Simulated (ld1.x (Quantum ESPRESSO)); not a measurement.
# Pseudopotential generation for platinum: ultrasoft, PBE

Aim: build the potential from the settings below, then test how well it stands in for the atom: other configurations, scattering, ghost states and the plane-wave cutoff that it needs.

Program: ld1.x (Quantum ESPRESSO) 7.5. Reference atom: PBE, scalar-relativistic, spherical and spin-unpolarised. All values are calculated.

**1. The design**

The settings as typed:

```json
{
 "element": "platinum (Pt, Z = 78)",
 "type": "ultrasoft",
 "frozen core": "[Kr] 4d10 4f14",
 "valence charge": "18",
 "reference configuration": "5s2 5p6 5d9 6s1 6p0",
 "partial waves": "5s (bound): rcut 1.40, rcutus 1.95 bohr; 6s (bound): rcut 1.40, rcutus 1.95 bohr; 5p (bound): rcut 1.70, rcutus 2.35 bohr; 6p (bound, empty): rcut 1.70, rcutus 2.35 bohr; 5d (bound): rcut 1.40, rcutus 1.75 bohr; 5d channel at 2.4 Ry: rcut 1.40, rcutus 1.75 bohr",
 "local potential": "all-electron potential smoothed inside 1.30 bohr (lloc = -1)",
 "core correction": "not asked for",
 "augmentation charge": "PSQ, inside the norm-conserving radii"
}
```

The outer shells as boxes (Hund's rule for the drawing; the calculation is spin-unpolarised):

```
[Kr] core
4d [↑↓][↑↓][↑↓][↑↓][↑↓]
4f [↑↓][↑↓][↑↓][↑↓][↑↓][↑↓][↑↓]
5s [↑↓]
5p [↑↓][↑↓][↑↓]
5d [↑↓][↑↓][↑↓][↑↓][↑ ]
6s [↑ ]
6p [  ][  ][  ]
```

**2. Generating the potential**

Input file Pt.in:

```
 &input
   title='Pt', zed=78., rel=1, dft='PBE', iswitch=3,
   config='[Xe] 4f14 5d9 6s1 6p0',
   nld=3, rlderiv=2.55, eminld=-9.0, emaxld=5.0, deld=0.04
 /
 &inputp
   pseudotype=3, tm=.true., lloc=-1, rcloc=1.30,
   nlcc=.false.,
   which_augfun='PSQ', rmatch_augfun_nc=.true.,
   file_pseudopw='Pt.UPF', file_wfcaegen='ae.wfc', file_wfcncgen='nc.wfc', file_beta='beta', file_chi='chi', file_wfcusgen='us.wfc'
 /
6
5S  1  0   2.00   0.00  1.40  1.95  0.0
6S  2  0   1.00   0.00  1.40  1.95  0.0
5P  2  1   6.00   0.00  1.70  2.35  0.0
6P  3  1   0.00   0.00  1.70  2.35  0.0
5D  3  2   9.00   0.00  1.40  1.75  0.0
5D  3  2   0.00   2.40  1.40  1.75  0.0
 &test
   configts(1)='5s2 5p6 5d9 6s1 6p0'
 /
```

Started as:

```console
ld1.x < Pt.in > Pt.out
```

Output in Pt.out (without the banner and most projector matrices):

```text
     Program LD1 v.7.5
     --------------------------- All-electron run ----------------------------

     Pt
     scalar relativistic calculation

     atomic number is 78.00
     dft =PBE   lsd =0 sic =0 latt =0  beta=0.20 tr2=1.0E-14
     Exchange-correlation= PBE
                           (   1   4   3   4   0   0   0)
     mesh =1277 r(mesh) =  98.81913 a.u. xmin = -7.00 dx = 0.01250
     1 Ry =  13.60569312 eV, c = 137.03599908

     n l     nl                  e(Ry)          e(Ha)          e(eV)
     1 0     1S 1( 2.00)     -5765.1789     -2882.5894    -78439.2542
     2 0     2S 1( 2.00)     -1012.7710      -506.3855    -13779.4512
     2 1     2P 1( 6.00)      -877.5779      -438.7889    -11940.0552
     3 0     3S 1( 2.00)      -237.8928      -118.9464     -3236.6959
     3 1     3P 1( 6.00)      -198.5305       -99.2653     -2701.1453
     4 0     4S 1( 2.00)       -51.1201       -25.5601      -695.5248
     4 1     4P 1( 6.00)       -38.2145       -19.1072      -519.9347
     3 2     3D 1(10.00)      -155.8883       -77.9441     -2120.9682
     5 0     5S 1( 2.00)        -7.4835        -3.7418      -101.8186
     5 1     5P 1( 6.00)        -4.1173        -2.0586       -56.0182
     4 2     4D 1(10.00)       -22.5518       -11.2759      -306.8335
     4 3     4F 1(14.00)        -5.1506        -2.5753       -70.0775
     5 2     5D 1( 9.00)        -0.4514        -0.2257        -6.1410
     6 0     6S 1( 1.00)        -0.4159        -0.2080        -5.6590
     6 1     6P 1( 0.00)        -0.0618        -0.0309        -0.8404

     final scf error:  8.4E-15 reached in  33 iterations

     Etot =  -36827.040744 Ry,  -18413.520372 Ha, -501057.414987 eV

     Ekin =   41083.472486 Ry,   20541.736243 Ha,  558969.119073 eV
     Encl =  -91527.342179 Ry,  -45763.671089 Ha,-1245292.930048 eV
     Eh   =   14325.193858 Ry,    7162.596929 Ha,  194904.191556 eV
     Exc  =    -708.364909 Ry,    -354.182454 Ha,   -9637.795568 eV

     normalization and overlap integrals

     s(1S/1S) =  1.000000  <r> =   0.0171  <r2> =    0.0004  r(max) =   0.0106
     s(2S/2S) =  1.000000  <r> =   0.0723  <r2> =    0.0062  r(max) =   0.0612
     s(2P/2P) =  1.000000  <r> =   0.0652  <r2> =    0.0052  r(max) =   0.0507
     s(3S/3S) =  1.000000  <r> =   0.1871  <r2> =    0.0400  r(max) =   0.1726
     s(3P/3P) =  1.000000  <r> =   0.1882  <r2> =    0.0411  r(max) =   0.1726
     s(4S/4S) =  1.000000  <r> =   0.4150  <r2> =    0.1944  r(max) =   0.3890
     s(4P/4P) =  1.000000  <r> =   0.4419  <r2> =    0.2219  r(max) =   0.4089
     s(3D/3D) =  1.000000  <r> =   0.1704  <r2> =    0.0340  r(max) =   0.1396
     s(5S/5S) =  1.000000  <r> =   0.9525  <r2> =    1.0184  r(max) =   0.8657
     s(5P/5P) =  1.000000  <r> =   1.1047  <r2> =    1.3824  r(max) =   0.9810
     s(4D/4D) =  1.000000  <r> =   0.4682  <r2> =    0.2534  r(max) =   0.4193
     s(4F/4F) =  1.000000  <r> =   0.5162  <r2> =    0.3247  r(max) =   0.3842
     s(5D/5D) =  1.000000  <r> =   1.6991  <r2> =    3.5189  r(max) =   1.2596
     s(6S/6S) =  1.000000  <r> =   2.9330  <r2> =    9.9362  r(max) =   2.3828
     s(6P/6P) =  1.000000  <r> =   5.0579  <r2> =   31.0052  r(max) =   3.6906

     ------------------------ End of All-electron run ------------------------

     --------------------- Generating US pseudopotential ---------------------

      Generating local potential from pseudized AE potential:
      Matching radius rcloc =   1.3000

      Local pseudo, rcloc= 1.308 Estimated cut-off energy=    14.87 Ry
      Wfc-us  5S rcutus= 1.951  Estimated cut-off energy=    15.50 Ry
      Wfc-us  6S rcutus= 1.951  Estimated cut-off energy=    31.42 Ry
      Wfc-us  5P rcutus= 2.324  Estimated cut-off energy=    16.70 Ry
      Wfc-us  6P rcutus= 2.324  Estimated cut-off energy=    12.72 Ry
      Wfc-us  5D rcutus= 1.765  Estimated cut-off energy=    36.92 Ry
      Wfc-us  5D rcutus= 1.765  Estimated cut-off energy=    57.63 Ry

     Q pseudized with Bessel functions
     Expected ecutrho=     252.8546 due to l1=  2   l2=  2

     ------------------- End of pseudopotential generation -------------------

     [... the all-electron block is printed once more ...]


     Computing logarithmic derivative in   2.55247
     Computing logarithmic derivative in   2.55247
     Computing the partial wave expansion
     R is outside the sphere for l=    0 j= 0.00
     R is outside the sphere for l=    0 j= 0.00
     R is outside the sphere for l=    1 j= 0.00
     R is outside the sphere for l=    1 j= 0.00
     R is outside the sphere for l=    2 j= 0.00
     R is outside the sphere for l=    2 j= 0.00

     ---------------------- Testing the pseudopotential ----------------------

     Pt
     scalar relativistic calculation

     atomic number is 78.00   valence charge is 18.00
     dft =PBE   lsd =0 sic =0 latt =0  beta=0.20 tr2=1.0E-14
     mesh =1277 r(mesh) =  98.81913 xmin = -7.00 dx = 0.01250

     n l     nl             e AE (Ry)        e PS (Ry)    De AE-PS (Ry)
     1 0     5S   1( 2.00)       -7.48353       -7.48350       -0.00003
     2 1     5P   1( 6.00)       -4.11726       -4.11724       -0.00003
     3 2     5D   1( 9.00)       -0.45135       -0.45134       -0.00001
     2 0     6S   1( 1.00)       -0.41593       -0.41593       -0.00000
     3 1     6P   1( 0.00)       -0.06177       -0.06176       -0.00000

     eps = 3.3E-16  iter =  6

     Etot =  -36827.040744 Ry,  -18413.520372 Ha, -501057.414987 eV
     Etotps =  -242.957325 Ry,    -121.478662 Ha,   -3305.602803 eV

     Ekin =      52.610525 Ry,      26.305262 Ha,     715.802656 eV
     Encl =    -544.090673 Ry,    -272.045337 Ha,   -7402.730734 eV
     Ehrt =     205.780271 Ry,     102.890136 Ha,    2799.783222 eV
     Ecxc =     -22.945091 Ry,     -11.472546 Ha,    -312.183870 eV
     Epseu=      65.687644 Ry,      32.843822 Ha,     893.725923 eV

     ---------------------- End of pseudopotential test ----------------------
```

It took 3.5 s on 1 thread of Intel Xeon Platinum 8488C, shared host. (Generation and the later configuration tests together.)

All-electron and pseudo partial waves u(r) = r·R(r), from the program's wave files:

```tsv
r (bohr)	5s AE	5s PS
0.118	0.4055	0.2229
0.235	-0.2340	0.4308
0.353	-0.6621	0.6152
0.470	-0.1166	0.7631
0.588	0.5822	0.8702
0.705	1.0347	0.9313
0.822	1.2156	0.9476
0.940	1.2037	0.9223
1.058	1.0843	0.8618
1.175	0.9225	0.7756
1.292	0.7553	0.6731
1.410	0.6010	0.5631
1.528	0.4691	0.4557
1.645	0.3618	0.3587
1.763	0.2754	0.2752
1.880	0.2085	0.2085
1.998	0.1564	0.1564
2.115	0.1171	0.1171
2.232	0.0873	0.0873
2.350	0.0647	0.0647
2.468	0.0478	0.0478
2.585	0.0354	0.0354
2.702	0.0261	0.0261
2.820	0.0192	0.0192
2.938	0.0141	0.0141
3.055	0.0103	0.0103
```

**3. Transferability test**

Input file Pt.test.in:

```
 &input
   title='Pt', zed=78., rel=1, dft='PBE', iswitch=2,
   config='[Xe] 4f14 5d9 6s1 6p0'
 /
 &test
   file_pseudo='Pt.UPF', nconf=8,
   configts(1)='5s2 5p6 5d9 6s1 6p0',
   configts(2)='5s2 5p6 5d9 6s0 6p0',
   configts(3)='5s2 5p6 5d8 6s0 6p0',
   configts(4)='5s2 5p6 5d7 6s0 6p0',
   configts(5)='5s2 5p5 5d9 6s1 6p0',
   configts(6)='5s2 5p6 5d8 6s2 6p0',
   configts(7)='5s2 5p6 5d8 6s1 6p0',
   configts(8)='5s2 5p6 5d8 6s1 6p1'
 /
```

Started as:

```console
ld1.x < Pt.test.in > Pt.test.out
```

Pt.test.out, the pseudopotential blocks, each with the warnings that came before it:

```text
     ---------------------- Testing the pseudopotential ----------------------

     Pt
     scalar relativistic calculation

     atomic number is 78.00   valence charge is 18.00
     dft =PBE   lsd =0 sic =0 latt =0  beta=0.20 tr2=1.0E-14
     mesh =1277 r(mesh) =  98.81913 xmin = -7.00 dx = 0.01250

     n l     nl             e AE (Ry)        e PS (Ry)    De AE-PS (Ry)
     1 0     5S   1( 2.00)       -7.48353       -7.48350       -0.00003
     2 1     5P   1( 6.00)       -4.11726       -4.11724       -0.00003
     3 2     5D   1( 9.00)       -0.45135       -0.45134       -0.00001
     2 0     6S   1( 1.00)       -0.41593       -0.41593       -0.00000
     3 1     6P   1( 0.00)       -0.06177       -0.06176       -0.00000

     eps = 3.2E-16  iter =  6

     Etot =  -36827.040744 Ry,  -18413.520372 Ha, -501057.414987 eV
     Etotps =  -242.957325 Ry,    -121.478662 Ha,   -3305.602803 eV

     Ekin =      52.610525 Ry,      26.305262 Ha,     715.802656 eV
     Encl =    -544.090673 Ry,    -272.045337 Ha,   -7402.730734 eV
     Ehrt =     205.780271 Ry,     102.890136 Ha,    2799.783222 eV
     Ecxc =     -22.945091 Ry,     -11.472546 Ha,    -312.183870 eV
     Epseu=      65.687644 Ry,      32.843822 Ha,     893.725923 eV

     ---------------------- End of pseudopotential test ----------------------

     ---------------------- Testing the pseudopotential ----------------------

     Pt
     scalar relativistic calculation

     atomic number is 78.00   valence charge is 18.00
     dft =PBE   lsd =0 sic =0 latt =0  beta=0.20 tr2=1.0E-14
     mesh =1277 r(mesh) =  98.81913 xmin = -7.00 dx = 0.01250

     n l     nl             e AE (Ry)        e PS (Ry)    De AE-PS (Ry)
     1 0     5S   1( 2.00)       -8.08868       -8.08862       -0.00007
     2 1     5P   1( 6.00)       -4.72626       -4.72597       -0.00029
     3 2     5D   1( 9.00)       -1.05131       -1.05126       -0.00005
     2 0     6S   1( 0.00)       -0.94666       -0.94682        0.00016
     3 1     6P   1( 0.00)       -0.48931       -0.48935        0.00005

     eps = 1.6E-15  iter = 12

     Etot =  -36826.365005 Ry,  -18413.182502 Ha, -501048.221088 eV
     Etotps =  -242.281247 Ry,    -121.140624 Ha,   -3296.404299 eV
     dEtot_ae =       0.675739 Ry
     dEtot_ps =       0.676078 Ry,   Delta E=      -0.000338 Ry

     Ekin =      49.258985 Ry,      24.629492 Ha,     670.202633 eV
     Encl =    -533.255287 Ry,    -266.627644 Ha,   -7255.307797 eV
     Ehrt =     195.137387 Ry,      97.568694 Ha,    2654.979410 eV
     Ecxc =     -22.565966 Ry,     -11.282983 Ha,    -307.025609 eV
     Epseu=      69.143634 Ry,      34.571817 Ha,     940.747065 eV

     ---------------------- End of pseudopotential test ----------------------

     ---------------------- Testing the pseudopotential ----------------------

     Pt
     scalar relativistic calculation

     atomic number is 78.00   valence charge is 18.00
     dft =PBE   lsd =0 sic =0 latt =0  beta=0.20 tr2=1.0E-14
     mesh =1277 r(mesh) =  98.81913 xmin = -7.00 dx = 0.01250

     n l     nl             e AE (Ry)        e PS (Ry)    De AE-PS (Ry)
     1 0     5S   1( 2.00)       -9.02316       -9.02621        0.00305
     2 1     5P   1( 6.00)       -5.64791       -5.65013        0.00222
     3 2     5D   1( 8.00)       -1.90197       -1.90231        0.00034
     2 0     6S   1( 0.00)       -1.62679       -1.62730        0.00051
     3 1     6P   1( 0.00)       -1.05468       -1.05597        0.00129

     eps = 3.4E-15  iter = 13

     Etot =  -36824.897554 Ry,  -18412.448777 Ha, -501028.255408 eV
     Etotps =  -240.813527 Ry,    -120.406764 Ha,   -3276.434953 eV
     dEtot_ae =       2.143190 Ry
     dEtot_ps =       2.143797 Ry,   Delta E=      -0.000608 Ry

     Ekin =      47.817830 Ry,      23.908915 Ha,     650.594718 eV
     Encl =    -516.066996 Ry,    -258.033498 Ha,   -7021.449182 eV
     Ehrt =     180.228479 Ry,      90.114240 Ha,    2452.133381 eV
     Ecxc =     -21.719285 Ry,     -10.859642 Ha,    -295.505923 eV
     Epseu=      68.926445 Ry,      34.463222 Ha,     937.792053 eV

     ---------------------- End of pseudopotential test ----------------------

     ---------------------- Testing the pseudopotential ----------------------

     Pt
     scalar relativistic calculation

     atomic number is 78.00   valence charge is 18.00
     dft =PBE   lsd =0 sic =0 latt =0  beta=0.20 tr2=1.0E-14
     mesh =1277 r(mesh) =  98.81913 xmin = -7.00 dx = 0.01250

     n l     nl             e AE (Ry)        e PS (Ry)    De AE-PS (Ry)
     1 0     5S   1( 2.00)      -10.07200      -10.07976        0.00776  !
     2 1     5P   1( 6.00)       -6.67718       -6.68359        0.00641  !
     3 2     5D   1( 7.00)       -2.84915       -2.85061        0.00146
     2 0     6S   1( 0.00)       -2.37844       -2.38058        0.00214
     3 1     6P   1( 0.00)       -1.70109       -1.70702        0.00593  !

     eps = 3.4E-15  iter = 16

     Etot =  -36822.529665 Ry,  -18411.264833 Ha, -500996.038641 eV
     Etotps =  -238.444333 Ry,    -119.222166 Ha,   -3244.200420 eV
     dEtot_ae =       4.511078 Ry
     dEtot_ps =       4.512992 Ry,   Delta E=      -0.001914 Ry

     Ekin =      45.749294 Ry,      22.874647 Ha,     622.450854 eV
     Encl =    -496.595744 Ry,    -248.297872 Ha,   -6756.529299 eV
     Ehrt =     164.508104 Ry,      82.254052 Ha,    2238.246777 eV
     Ecxc =     -20.729098 Ry,     -10.364549 Ha,    -282.033740 eV
     Epseu=      68.623111 Ry,      34.311555 Ha,     933.664987 eV

     ---------------------- End of pseudopotential test ----------------------

     BEWARE! Errors in PS-KS equations
     Warning: n=1, l=0 expected 0 nodes, found 1
     Warning: n=2, l=0 expected 1 nodes, found 2
     Warning: n=2, l=1 expected 0 nodes, found 1
     ---------------------- Testing the pseudopotential ----------------------

     Pt
     scalar relativistic calculation

     atomic number is 78.00   valence charge is 18.00
     dft =PBE   lsd =0 sic =0 latt =0  beta=0.20 tr2=1.0E-14
     mesh =1277 r(mesh) =  98.81913 xmin = -7.00 dx = 0.01250

     n l     nl             e AE (Ry)        e PS (Ry)    De AE-PS (Ry)
     1 0     5S   1( 2.00)       -8.45774      -11.28219        2.82445  !
     2 1     5P   1( 5.00)       -5.05771       -0.32325       -4.73446  !
     3 2     5D   1( 9.00)       -1.27989       -0.05675       -1.22314  !
     2 0     6S   1( 1.00)       -1.04117       -0.01688       -1.02429  !
     3 1     6P   1( 0.00)       -0.54108       -0.54108        0.00000

     eps = 8.9E-16  iter = 35

     Etot =  -36822.472734 Ry,  -18411.236367 Ha, -500995.264050 eV
     Etotps =   -24.708253 Ry,     -12.354127 Ha,    -336.172910 eV
     dEtot_ae =       4.568010 Ry
     dEtot_ps =     218.249072 Ry,   Delta E=    -213.681062 Ry

     Ekin =     -24.708253 Ry,     -12.354127 Ha,    -336.172910 eV
     Encl =       0.000000 Ry,       0.000000 Ha,       0.000000 eV
     Ehrt =       0.000000 Ry,       0.000000 Ha,       0.000000 eV
     Ecxc =       0.000000 Ry,       0.000000 Ha,       0.000000 eV

     ---------------------- End of pseudopotential test ----------------------
```

4 tests gave no usable energy difference (5s2 5p5 5d9 6s1 6p0; 5s2 5p6 5d8 6s2 6p0; 5s2 5p6 5d8 6s1 6p0; 5s2 5p6 5d8 6s1 6p1); the test run stopped with "negative rho".

The tests as a table, with energies relative to 5s2 5p6 5d9 6s1 6p0.

| valence configuration | charge | ΔE all-electron (eV) | error AE − PS (meV) |
| --- | --- | --- | --- |
| 5s2 5p6 5d9 6s0 6p0 | +1 | 9.194 | -4.6 |
| 5s2 5p6 5d8 6s0 6p0 | +2 | 29.160 | -8.3 |
| 5s2 5p6 5d7 6s0 6p0 | +3 | 61.376 | -26 |

**4. Does it scatter like the atom?**

Taken from the files of the generation run. The phase is arctan(r·u′/u) with u = r·R, unwrapped, with energies in Ry. A pole is an energy at which the radial function vanishes at the test radius. The pseudo phase is shifted by a multiple of π to meet the all-electron one at the reference energy. Levels narrower than the energy grid can be missing from the poles. The last column is the largest difference on the grid between −1 and +1 Ry.

| channel | radius (bohr) | reference (Ry) | poles AE | poles PS | window around the reference with phases within 0.05 rad (Ry) | largest difference near zero (rad) |
| --- | --- | --- | --- | --- | --- | --- |
| s | 2.55 | -0.42 | -7.46, 1.91 | -7.46, 1.79 | below 3.2 | 0.006 |
| p | 2.55 | -0.06 | -4.07, 3.71 | -4.07, 3.21 | below 3.5 | 0.017 |
| d | 2.55 | -0.45 | -0.01 | -0.01 | the whole range | 0.000 |

Phases (rad) along the scan:

```tsv
E (Ry)	p AE	p PS	d AE	d PS
-9.00	1.434	1.434	1.440	1.440
-8.52	1.430	1.430	1.437	1.437
-8.04	1.425	1.425	1.433	1.433
-7.56	1.420	1.420	1.428	1.428
-7.08	1.414	1.414	1.423	1.423
-6.60	1.407	1.407	1.418	1.418
-6.12	1.399	1.398	1.412	1.412
-5.64	1.389	1.388	1.405	1.405
-5.16	1.374	1.374	1.397	1.397
-4.68	1.348	1.347	1.388	1.388
-4.20	0.928	0.925	1.378	1.378
-3.72	-1.740	-1.741	1.365	1.365
-3.24	-1.778	-1.779	1.348	1.348
-2.76	-1.806	-1.807	1.326	1.326
-2.28	-1.836	-1.837	1.295	1.295
-1.80	-1.873	-1.875	1.245	1.245
-1.32	-1.927	-1.927	1.141	1.141
-0.84	-2.009	-2.010	0.709	0.709
-0.36	-2.156	-2.157	-1.265	-1.265
0.12	-2.478	-2.478	-1.624	-1.624
0.60	-3.229	-3.239	-1.743	-1.743
1.08	-4.009	-4.029	-1.834	-1.834
1.56	-4.350	-4.371	-1.943	-1.943
2.04	-4.506	-4.529	-2.124	-2.124
2.52	-4.594	-4.621	-2.525	-2.524
3.00	-4.652	-4.687	-3.398	-3.398
3.48	-4.695	-4.743	-4.083	-4.083
3.96	-4.730	-4.802	-4.361	-4.361
4.44	-4.761	-4.882	-4.494	-4.493
4.92	-4.792	-5.041	-4.571	-4.571
```

**5. Plane-wave convergence, by spherical Bessel functions**

This step uses the generator's waves and projectors in a separate script. Basis: spherical Bessel functions vanishing at 20 bohr, q² up to the cutoff; potential fixed at the reference.

All-electron valence levels (Ry): 5s -7.4835, 6s -0.4159, 5p -4.1173, 6p -0.0618, 5d -0.4513. The lowest levels of each channel (Ry) by cutoff; the last column sums, over occupied levels, occupation times the distance from the level at 400 Ry. A positive value at high cutoff is not a bound level.

```tsv
cutoff (Ry)	s #1	s #2	p #1	p #2	d #1	f #1	Σ f·Δε (mRy)
8	-7.3982	-0.2654	-3.7885	-0.0596	-0.0042	0.1140	6318.4
15	-7.4809	-0.3486	-4.1165	-0.0617	-0.2929	0.1140	1502.7
25	-7.4831	-0.4116	-4.1171	-0.0617	-0.4361	0.1140	143.1
35	-7.4834	-0.4154	-4.1172	-0.0617	-0.4507	0.1140	6.4
40	-7.4834	-0.4155	-4.1172	-0.0617	-0.4509	0.1140	4.8
55	-7.4835	-0.4158	-4.1172	-0.0617	-0.4513	0.1140	1.1
60	-7.4835	-0.4158	-4.1173	-0.0617	-0.4513	0.1140	0.6
80	-7.4835	-0.4158	-4.1173	-0.0617	-0.4513	0.1140	0.4
400	-7.4835	-0.4159	-4.1173	-0.0617	-0.4514	0.1140	0.0
```

The sum stays within 10 mRy from 35 Ry and within 1 mRy from 60 Ry. The sum leaves out empty levels, which can need more. Ghost test: no level below the all-electron spectrum of its channel (s, p, d, f tested).

**6. Results**

| quantity | value |
| --- | --- |
| cutoffs for 10 and 1 mRy, occupied levels | 35 Ry and 60 Ry |
| bound ghosts | none found |
| largest test error (AE − PS) | -26 meV, for 5s2 5p6 5d7 6s0 6p0 (4 tests unsolved) |
| largest phase difference near zero energy, channels read | 0.017 rad |
| lowest eigenvalue of the overlap (Bessel basis) | 0.001 (s) |
| density cutoff estimated by the generator | 253 Ry |

What this shows: The overlap operator is nearly singular (0.001). By total energies transferability is fair where solved: the largest error is 26 meV on 61.4 eV, for 5s2 5p6 5d7 6s0 6p0. That test lies far up in energy; among those under 40 eV, nearer to bonding, the largest error is 8.3 meV. The test run broke off, so later configurations gave nothing; the verdict rests on few tests. It counts as soft on the atom at that tolerance, with 35 Ry needed at the looser tolerance. No bound ghost shows below the valence levels. Near zero energy the phases of the channels with partial waves agree within 0.017 rad. 
